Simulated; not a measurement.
# MgCd5: the cost of one run

Method: DFT PBE, scalar-relativistic, plane waves, PAW.

## 1. The starting structure

Symmetry: Cm, No. 8, monoclinic system. Conventional cell: a = 12.029 Å, b = 3.040 Å, c = 7.559 Å, α = 90.00°, β = 110.70°, γ = 90.00°. Mg (site symmetry m) is surrounded by 10 Cd at 3.00 to 3.24 Å and 2 Mg at 3.04 Å. Cd (site symmetry m) is surrounded by 10 Cd at 3.02 to 3.30 Å and 2 Mg at 3.19 Å. Cd (site symmetry m) has 9 Cd at 3.02 to 3.24 Å and 3 Mg at 3.21 to 3.24 Å as nearest neighbours. Around Cd (site symmetry m) lie 10 Cd at 3.01 to 3.30 Å and 2 Mg at 3.04 Å. Cd (site symmetry m) has 11 Cd at 3.02 to 3.31 Å and 1 Mg at 3.17 Å as nearest neighbours. Around Cd (site symmetry m) lie 2 Mg at 3.00 Å and 10 Cd at 3.01 to 3.31 Å.

Structure file:

```xyz
6
Lattice="0.0000 -3.0398 0.0000 -6.0144 1.5199 0.0000 2.6721 0.0000 -7.0708" Properties=species:S:1:pos:R:3 pbc="T T T"
Mg   -3.9221    0.0000   -1.9654
Cd   -5.9393   -1.5199   -0.0233
Cd   -1.1243   -1.5199   -2.3384
Cd    0.9330    0.0000   -4.3323
Cd   -2.2813    0.0000   -4.6813
Cd   -0.1430   -1.5199   -6.6933
```

The structure comes from the Materials Project (structure only).

## 2. Self-consistent density

File input.yaml:

```yaml
crystal:
  lattice:
    - [0.0, -3.03983468, 0.0]
    - [-6.0144112974, 1.51991734, 0.0]
    - [2.6721052864, 0.0, -7.0708155783]
  atoms:
    - { symbol: Mg, position: [0.38780486, 0.77560972, 0.27795607] }
    - { symbol: Cd, position: [0.99449095, 0.9889819, 0.00329382] }
    - { symbol: Cd, position: [0.66693279, 0.33386558, 0.33071406] }
    - { symbol: Cd, position: [0.05854227, 0.11708454, 0.61270688] }
    - { symbol: Cd, position: [0.33672426, 0.67344852, 0.66205865] }
    - { symbol: Cd, position: [0.72217087, 0.44434174, 0.94660351] }
basis:
  ecutwfc: 420
  fft_grid_basis: typed
kpoints:
  mp_grid: { grid: [12, 12, 6] }
hamiltonian:
  xc: pbe
  pseudopotentials: { kind: paw }
scf:
  occupations: { method: gaussian, width: 0.05 }
output:
  forces: true
  stress: true
  eigenvalues: true
  bader: true
  write_density: true
  volumetric_format: npy
  elf: true
```

Command:

```
dft run input.yaml --threads 2 --pin off --max-ram 4096MiB --backend cpu --events-out ev --progress --plain --runs-dir out
```

Q: Estimate wall time and peak memory on 2 threads of Arm Neoverse N1, shared host.

About 3.2 min, with a peak of 1.4 GiB.
